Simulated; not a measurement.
Debugging an active-space calculation of AsBFH3, SMILES FB[AsH2] (the DFT code, driven from Python).

The script, `asbfh3_cas.py`:
```python
'''Active-space calculation on AsBFH3.'''

import dft as az

SETTINGS = {
    'basis': 'def2-SVP',
    'mesh': (2, 2, 2),
}

geometry = (
    az.Crystal.molecule()
    .atom('F', (-2.0256, -0.1204, -0.7422))
    .atom('B', (-0.7696, -0.3919, -0.2294))
    .atom('As', (0.5655, 1.0993, 0.05))
    .atom('H', (-0.4122, -1.4959, 0.0283))
    .atom('H', (1.7327, 0.2617, -0.6436))
    .atom('H', (0.9513, 0.5832, 1.4906))
)

model = (
    geometry.calculation()
    .basis(gaussian=SETTINGS['basis'])
    .kpoints(*SETTINGS['mesh'])
    .correlation(active_electrons=4, active_orbitals=4)
)
for method in [None]:
    data = (model if method is None else model.correlation(method)).run(threads=1).report
    space = data['configurations']
    state = space['states'][0]
    print(method or 'casscf', f'total {data["free_energy_ev"] / 27.211386246:.6f} Ha, active-space state {state["energy"]["hartree"]:.6f} Ha, mean field {data["reference_energy_ev"] / 27.211386246:.6f} Ha')
    print('  determinants', state['n_determinants'], ' natural occupations', [round(n, 3) for n in space['natural_occupations']])
```

`python asbfh3_cas.py` gives:
```text
Traceback (most recent call last):
  File "asbfh3_cas.py", line 27, in <module>
    data = (model if method is None else model.correlation(method)).run(threads=1).report
           ~~~~~~~~~~~~~~~~~~~~~~~~~~~~~~~~~~~~~~~~~~~~~~~~~~~~~~~~~~~~^^^^^^^^^^^
  ...
dft.RefusalError: invalid value for `basis.gaussian`: such a run doesn't read kpoints; remove what it names
```
(Library frames cut from the traceback.)

Find the fault and give the corrected script.

The fault: a molecule in a Gaussian basis takes no k-points. The change:

```diff
--- before
+++ after
@@ -6,3 +6,2 @@
     'basis': 'def2-SVP',
-    'mesh': (2, 2, 2),
 }
@@ -22,3 +21,2 @@
     .basis(gaussian=SETTINGS['basis'])
-    .kpoints(*SETTINGS['mesh'])
     .correlation(active_electrons=4, active_orbitals=4)
```

The mended script runs so:

```console
$ python asbfh3_cas.py
casscf total -2359.748826 Ha, active-space state -2359.748826 Ha, mean field -2359.714609 Ha
  determinants 36  natural occupations [1.971, 1.965, 0.034, 0.03]
```

Notes:
- Total energies depend on the basis set; only differences at equal settings carry meaning.
- The geometry is a force-field or estimated start, not a minimum of this method, and the basis set is short of its limit. The active space starts as a window about the frontier orbitals and is then optimised, not chosen by chemistry.
- Hardware and time: 4.4 s on 1 thread of Arm Neoverse V2, on a shared host, peak memory 0.21 GiB.
